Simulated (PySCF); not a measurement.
# TbH₃O₃: ligand-field states

Wanted: ligand-field states for TbH₃O₃.

Programs: PySCF 2.14.0, with routines of our own; each step states its level. All values are computed. Atoms count from 0.

### Step 1. The system as given

7 atoms, charge 0, states of the metal's open shell are computed; geometry from: model geometry, bond lengths from ionic radii.

### Step 2. Ligand-field states: state-averaged CASSCF

The job: settings as JSON, then the geometry in Å.

```
{"job": {"kind": "lf", "basis": {"metal": "x2c-TZVPall", "ligand": "x2c-SVPall"}, "nevpt": false, "roots": {"7": 7, "5": 140, "3": 113, "1": 123}}, "charge": 0, "metal": "Tb", "open_shell": "f8"}
Tb     0.000000     0.000000     0.000000
O      2.113000     0.000000     0.000000
H      2.653000     0.800000     0.000000
O     -1.056500     1.829912     0.000000
H     -2.019320     1.897565     0.000000
O     -1.056500    -1.829912     0.000000
H     -0.633680    -2.697565     0.000000
```

Level: state-averaged CASSCF of the metal f shell, state-interaction spin-orbit coupling.

Started as:

```bash
$ OMP_NUM_THREADS=1 python lf_run.py task.json out
```

This one command runs all jobs of the session in turn.

Log:

```text
basis functions 161, electrons 92, active (8e, 7o)
stage 1: DIIS on the effective Fock matrix, level shift 0.30
cycle   1  E = -11906.1524797830  dE = -1.191e+04  max|g| = 5.221e+00
cycle   2  E = -11881.6758418106  dE =  2.448e+01  max|g| = 8.932e+00
cycle   3  E = -11668.6375061677  dE =  2.130e+02  max|g| = 1.699e+01
cycle   4  E = -11928.9494929303  dE = -2.603e+02  max|g| = 2.071e+00
cycle   5  E = -11930.6647129527  dE = -1.715e+00  max|g| = 7.386e-01
cycle   6  E = -11930.8254817483  dE = -1.608e-01  max|g| = 5.476e-01
cycle   7  E = -11931.1444541261  dE = -3.190e-01  max|g| = 1.921e-01
cycle   8  E = -11931.1669122544  dE = -2.246e-02  max|g| = 1.171e-01
cycle   9  E = -11931.1772473317  dE = -1.034e-02  max|g| = 1.253e-01
cycle  10  E = -11931.1895395547  dE = -1.229e-02  max|g| = 1.045e-01
cycle  11  E = -11931.1138371372  dE =  7.570e-02  max|g| = 2.880e-01
cycle  12  E = -11930.7561722479  dE =  3.577e-01  max|g| = 5.840e-01
cycle  13  E = -11928.7783965653  dE =  1.978e+00  max|g| = 1.631e+00
cycle  14  E = -11924.8697457377  dE =  3.909e+00  max|g| = 2.629e+00
cycle  15  E = -11921.9306120240  dE =  2.939e+00  max|g| = 3.158e+00
stage 2: quasi-Newton rotations from the point of smallest gradient
cycle  17  E = -11931.1980537402  dE = -8.514e-03  max|g| = 3.966e-02
cycle  18  E = -11931.1986626925  dE = -6.090e-04  max|g| = 2.703e-02
cycle  19  E = -11931.1989289981  dE = -2.663e-04  max|g| = 1.295e-03
cycle  20  E = -11931.1989347891  dE = -5.791e-06  max|g| = 4.990e-04
cycle  21  E = -11931.1989359376  dE = -1.148e-06  max|g| = 1.401e-04
cycle  22  E = -11931.1989359713  dE = -3.367e-08  max|g| = 4.117e-05
cycle  23  E = -11931.1989359756  dE = -4.295e-09  max|g| = 8.430e-06
converged average energy = -11931.1989359756

 mult deg   label        CASSCF/cm-1   NEVPT2/cm-1
   7   1   7A'                 0.0
   7   2   7E''              190.1
   7   2   7E'               608.6
   7   1   7A''             1862.5
   7   1   7A''             2129.9
   5   1   5A'             25424.2
   5   2   5E''            25624.5
   5   2   5E'             26201.6
   5   1   5A'             29250.8
   5   2   5E''            29258.5
   5   2   5E'             29277.0
   5   1   5A''            29290.4
   5   1   5A''            29397.2
   5   2   5E'             29420.4
   5   2   5E'             29431.9
   5   2   5E''            29497.9
   5   1   5A'             29545.2
   5   2   5E''            29560.4
   5   1   5A'             29570.8
   5   2   5E''            30496.9
   5   1   5A'             30501.1
   5   2   5E'             30560.2
   5   1   5A''            30735.0
   5   1   5A''            30838.2
   5   2   5E'             31283.8
   5   1   5A''            35210.7
   5   2   5E'             35239.7
   5   1   5A''            35335.0
   5   2   5E'             35376.3
   5   2   5E''            35384.1
   5   1   5A'             35397.3
   5   2   5E''            35556.3
   5   1   5A'             39849.4
   5   1   5A'             39896.2
   5   1   5A'             40064.3
   5   2   5E''            40121.3
   5   2   5E''            40212.4
   5   2   5E'             40265.4
   5   1   5A''            40305.0
   5   2   5E'             40474.6
   5   1   5A''            40513.6
   5   2   5E'             40640.6
   5   2   5E''            40667.7
   5   1   5A'             40689.7
   5   1   5A''            41283.6
   5   1   5A''            41357.2
   5   1   5A'             45503.2
   5   2   5E''            45521.3
   5   2   5E'             45566.6
   5   1   5A''            45597.8
   5   1   5A''            45790.0
   5   2   5E'             45820.9
   5   2   5E''            45891.4
   5   1   5A'             46017.0
   5   1   5A'             46037.8
   5   2   5E''            46315.7
   3   1   3A'             46860.6
   3   2   3E''            46941.5
   3   2   3E''            47745.3
   3   2   3E'             47777.3

spin-orbit levels / cm-1
      0.00  x1  7E'' 0.46 7A' 0.45 7E' 0.06
     28.99  x2  7E'' 0.47 7A' 0.41 7E' 0.08
    118.79  x2  7E'' 0.49 7A' 0.30 7E' 0.17
    275.76  x1  7E'' 0.48 7E' 0.31 7A' 0.14
    282.94  x1  7E'' 0.49 7E' 0.31 7A' 0.14
    533.92  x2  7E' 0.52 7E'' 0.37 7A'' 0.04
    943.26  x2  7E' 0.76 7A'' 0.11 7A'' 0.10
   1836.74  x1  7A'' 0.51 7A'' 0.45 5E' 0.03
   1836.95  x1  7A'' 0.51 7A'' 0.46 5E' 0.03
   2247.73  x1  7E'' 0.67 7E' 0.30
   2265.30  x2  7E'' 0.55 7E' 0.31 7A' 0.09
   2326.04  x2  7E' 0.34 7A' 0.32 7E'' 0.26
   2445.41  x1  7A' 0.50 7E' 0.34 7A'' 0.10
   2469.85  x1  7A' 0.51 7E' 0.35 7A'' 0.09
   2749.86  x2  7E'' 0.56 7E' 0.21 7A'' 0.11
   3385.24  x2  7A'' 0.42 7A'' 0.33 7E' 0.22
   3715.87  x1  7E' 0.59 7A' 0.28 7E'' 0.06
   3743.65  x2  7E' 0.49 7E'' 0.24 7A' 0.19
   3813.01  x2  7E'' 0.63 7E' 0.22 7A'' 0.06
   3881.56  x1  7E'' 0.39 7A' 0.31 7A'' 0.20
   3929.17  x1  7E'' 0.41 7A' 0.30 7A'' 0.16
   4431.54  x2  7A'' 0.39 7A'' 0.29 7E' 0.24
   4799.72  x2  7E'' 0.49 7A' 0.32 7A'' 0.08
   4867.62  x2  7E' 0.46 7E'' 0.29 7A' 0.12
   4895.50  x1  7E' 0.59 7E'' 0.29 7A'' 0.04
   5190.60  x1  7A'' 0.64 7E' 0.25 7E'' 0.07
   5374.60  x1  7A'' 0.70 7E' 0.21 7E'' 0.05
   5532.89  x1  7E'' 0.43 7E' 0.24 7A' 0.23
   5533.49  x2  7E' 0.44 7E'' 0.35 7A' 0.15
   5979.22  x2  7A'' 0.40 7A'' 0.30 7E' 0.19
```

It took 31 s on 1 thread of Arm Neoverse V2, shared host; peak memory 0.71 GiB.

Warnings kept with the result: spin Hamiltonian not valid, low-lying orbital states.

Key values:

```tsv
quantity	value
spin-orbit constant ζ	1729 cm⁻¹
```

Powder susceptibility:

```tsv
T (K)	χT (cm³ K/mol)	μ(eff)
2	1.130	3.01
5	2.823	4.75
10	5.431	6.59
20	8.330	8.16
30	9.421	8.68
50	10.308	9.08
75	10.781	9.29
100	11.026	9.39
150	11.276	9.50
200	11.402	9.55
250	11.477	9.58
300	11.527	9.60
```

Orbitals, density, ELF and potential are computed afterwards from the orbital file.

The spin density lies nearest to Tb0 99 %.

### Step 3. Ligand-field states: state-averaged CASSCF (basis x2c-QZVPall on the metal, x2c-SVPall on the rest)

The job: settings as JSON, then the geometry in Å.

```
{"job": {"kind": "lf", "basis": {"metal": "x2c-QZVPall", "ligand": "x2c-SVPall"}, "nevpt": false, "roots": {"7": 7, "5": 140, "3": 113, "1": 123}}, "charge": 0, "metal": "Tb", "open_shell": "f8"}
Tb     0.000000     0.000000     0.000000
O      2.113000     0.000000     0.000000
H      2.653000     0.800000     0.000000
O     -1.056500     1.829912     0.000000
H     -2.019320     1.897565     0.000000
O     -1.056500    -1.829912     0.000000
H     -0.633680    -2.697565     0.000000
```

Level: state-averaged CASSCF of the metal f shell, state-interaction spin-orbit coupling.

Log:

```text
basis functions 217, electrons 92, active (8e, 7o)
stage 1: DIIS on the effective Fock matrix, level shift 0.30
cycle   1  E = -11912.2846053509  dE = -1.191e+04  max|g| = 3.984e+00
cycle   2  E = -11889.7258330413  dE =  2.256e+01  max|g| = 5.735e+00
cycle   3  E = -11692.1505937785  dE =  1.976e+02  max|g| = 1.413e+01
cycle   4  E = -11928.8258390674  dE = -2.367e+02  max|g| = 1.896e+00
cycle   5  E = -11929.5542155702  dE = -7.284e-01  max|g| = 1.652e+00
cycle   6  E = -11930.9790093551  dE = -1.425e+00  max|g| = 4.538e-01
cycle   7  E = -11931.1172515808  dE = -1.382e-01  max|g| = 2.506e-01
cycle   8  E = -11931.2513147271  dE = -1.341e-01  max|g| = 9.223e-02
cycle   9  E = -11931.2456587271  dE =  5.656e-03  max|g| = 1.411e-01
cycle  10  E = -11931.2409156868  dE =  4.743e-03  max|g| = 1.472e-01
cycle  11  E = -11931.2205277431  dE =  2.039e-02  max|g| = 2.094e-01
cycle  12  E = -11931.1129849722  dE =  1.075e-01  max|g| = 3.901e-01
cycle  13  E = -11930.6943423716  dE =  4.186e-01  max|g| = 7.752e-01
cycle  14  E = -11929.2834697649  dE =  1.411e+00  max|g| = 1.466e+00
cycle  15  E = -11926.0334836547  dE =  3.250e+00  max|g| = 2.438e+00
stage 2: quasi-Newton rotations from the point of smallest gradient
cycle  17  E = -11931.2781327627  dE = -2.682e-02  max|g| = 8.470e-02
cycle  18  E = -11931.2806994322  dE = -2.567e-03  max|g| = 3.746e-02
cycle  19  E = -11931.2816486536  dE = -9.492e-04  max|g| = 2.093e-03
cycle  20  E = -11931.2816692671  dE = -2.061e-05  max|g| = 1.200e-03
cycle  21  E = -11931.2816737484  dE = -4.481e-06  max|g| = 3.357e-04
cycle  22  E = -11931.2816740488  dE = -3.004e-07  max|g| = 2.563e-04
cycle  23  E = -11931.2816741209  dE = -7.206e-08  max|g| = 2.754e-05
cycle  24  E = -11931.2816741253  dE = -4.422e-09  max|g| = 8.880e-06
converged average energy = -11931.2816741253

 mult deg   label        CASSCF/cm-1   NEVPT2/cm-1
   7   1   7A'                 0.0
   7   2   7E''              179.0
   7   2   7E'               587.7
   7   1   7A''             1810.4
   7   1   7A''             2071.7
   5   1   5A'             25409.6
   5   2   5E''            25605.0
   5   2   5E'             26171.7
   5   1   5A'             29228.9
   5   2   5E''            29236.8
   5   2   5E'             29256.2
   5   1   5A''            29270.6
   5   1   5A''            29375.9
   5   2   5E'             29401.1
   5   2   5E'             29410.9
   5   2   5E''            29476.4
   5   1   5A'             29522.8
   5   2   5E''            29537.0
   5   1   5A'             29547.5
   5   2   5E''            30480.5
   5   1   5A'             30483.6
   5   2   5E'             30542.7
   5   1   5A''            30712.3
   5   1   5A''            30814.4
   5   2   5E'             31246.9
   5   1   5A''            35192.8
   5   2   5E'             35221.4
   5   1   5A''            35316.0
   5   2   5E'             35356.8
   5   2   5E''            35365.8
   5   1   5A'             35380.3
   5   2   5E''            35530.7
   5   1   5A'             39840.7
   5   1   5A'             39887.6
   5   1   5A'             40052.0
   5   2   5E''            40105.1
   5   2   5E''            40194.7
   5   2   5E'             40244.7
   5   1   5A''            40283.5
   5   2   5E'             40451.4
   5   1   5A''            40488.7
   5   2   5E'             40613.3
   5   2   5E''            40636.9
   5   1   5A'             40657.8
   5   1   5A''            41241.2
   5   1   5A''            41313.6
   5   1   5A'             45488.1
   5   2   5E''            45505.2
   5   2   5E'             45547.9
   5   1   5A''            45577.3
   5   1   5A''            45766.5
   5   2   5E'             45796.6
   5   2   5E''            45865.7
   5   1   5A'             45987.9
   5   1   5A'             46008.3
   5   2   5E''            46276.5
   3   1   3A'             46841.6
   3   2   3E''            46921.2
   3   2   3E''            47736.4
   3   2   3E'             47770.1

spin-orbit levels / cm-1
      0.00  x1  7E'' 0.46 7A' 0.45 7E' 0.06
     28.19  x2  7E'' 0.47 7A' 0.41 7E' 0.08
    115.58  x2  7E'' 0.49 7A' 0.30 7E' 0.17
    268.49  x1  7E'' 0.48 7E' 0.31 7A' 0.14
    275.70  x1  7E'' 0.48 7E' 0.31 7A' 0.14
    520.78  x2  7E' 0.52 7E'' 0.37 7A'' 0.04
    921.70  x2  7E' 0.75 7A'' 0.11 7A'' 0.10
   1788.34  x1  7A'' 0.51 7A'' 0.46 5E' 0.03
   1788.51  x1  7A'' 0.51 7A'' 0.46 5E' 0.03
   2243.30  x1  7E'' 0.67 7E' 0.30
   2261.39  x2  7E'' 0.55 7E' 0.32 7A' 0.09
   2323.14  x2  7E' 0.35 7A' 0.33 7E'' 0.26
   2442.16  x1  7A' 0.50 7E' 0.34 7A'' 0.11
   2466.89  x1  7A' 0.51 7E' 0.35 7A'' 0.09
   2737.48  x2  7E'' 0.56 7E' 0.20 7A'' 0.11
   3347.94  x2  7A'' 0.42 7A'' 0.33 7E' 0.22
   3712.12  x1  7E' 0.59 7A' 0.28 7E'' 0.06
   3738.98  x2  7E' 0.49 7E'' 0.24 7A' 0.18
   3806.86  x2  7E'' 0.63 7E' 0.22 7A'' 0.07
   3876.68  x1  7E'' 0.38 7A' 0.32 7A'' 0.20
   3924.69  x1  7E'' 0.40 7A' 0.31 7A'' 0.16
   4399.08  x2  7A'' 0.38 7A'' 0.29 7E' 0.25
   4799.83  x2  7E'' 0.49 7A' 0.32 7A'' 0.08
   4862.21  x2  7E' 0.46 7E'' 0.29 7A' 0.12
   4887.88  x1  7E' 0.59 7E'' 0.30 7A'' 0.04
   5162.93  x1  7A'' 0.63 7E' 0.25 7E'' 0.07
   5340.19  x1  7A'' 0.69 7E' 0.22 7E'' 0.05
   5532.39  x2  7E' 0.43 7E'' 0.35 7A' 0.15
   5533.13  x1  7E'' 0.43 7E' 0.23 7A' 0.23
   5947.17  x2  7A'' 0.40 7A'' 0.30 7E' 0.20
```

Run time: 56 s. Hardware: 1 thread of Arm Neoverse V2, shared host; peak memory 0.81 GiB.

Warnings kept with the result: spin Hamiltonian not valid, low-lying orbital states.

Key values:

```tsv
quantity	value
spin-orbit constant ζ	1732 cm⁻¹
```

Powder susceptibility:

```tsv
T (K)	χT (cm³ K/mol)	μ(eff)
2	1.162	3.05
20	8.420	8.21
100	11.045	9.40
300	11.533	9.60
```

### Step 4. Ligand field across the series

From the CASSCF states (cm⁻¹; the spread is that of the fitted one-electron ligand-field levels):

```tsv
step	setting	ground state	next state	orbital spread	ζ	μ(eff), 300 K
2	as given	7A'	7E'' at 190	2126	1729	9.60
3	basis x2c-QZVPall on the metal, x2c-SVPall on the rest	7A'	7E'' at 179	2069	1732	9.60
```

### Step 5. Summary of results

| quantity | value |
| --- | --- |
| spin-orbit constant ζ (step 2, state-averaged CASSCF) | 1729 cm⁻¹ |
| ground multiplicity, μ(eff) at 300 K (step 2, 3 donors at 2.11 Å) | 7, 9.60 μB |
| ground multiplicity, μ(eff) at 300 K (step 3, 3 donors at 2.11 Å) | 7, 9.60 μB |

In words: In step 2, χT goes from 1.13 at 2 K to 11.53 cm³ K/mol at 300 K, as higher levels fill or mix in.
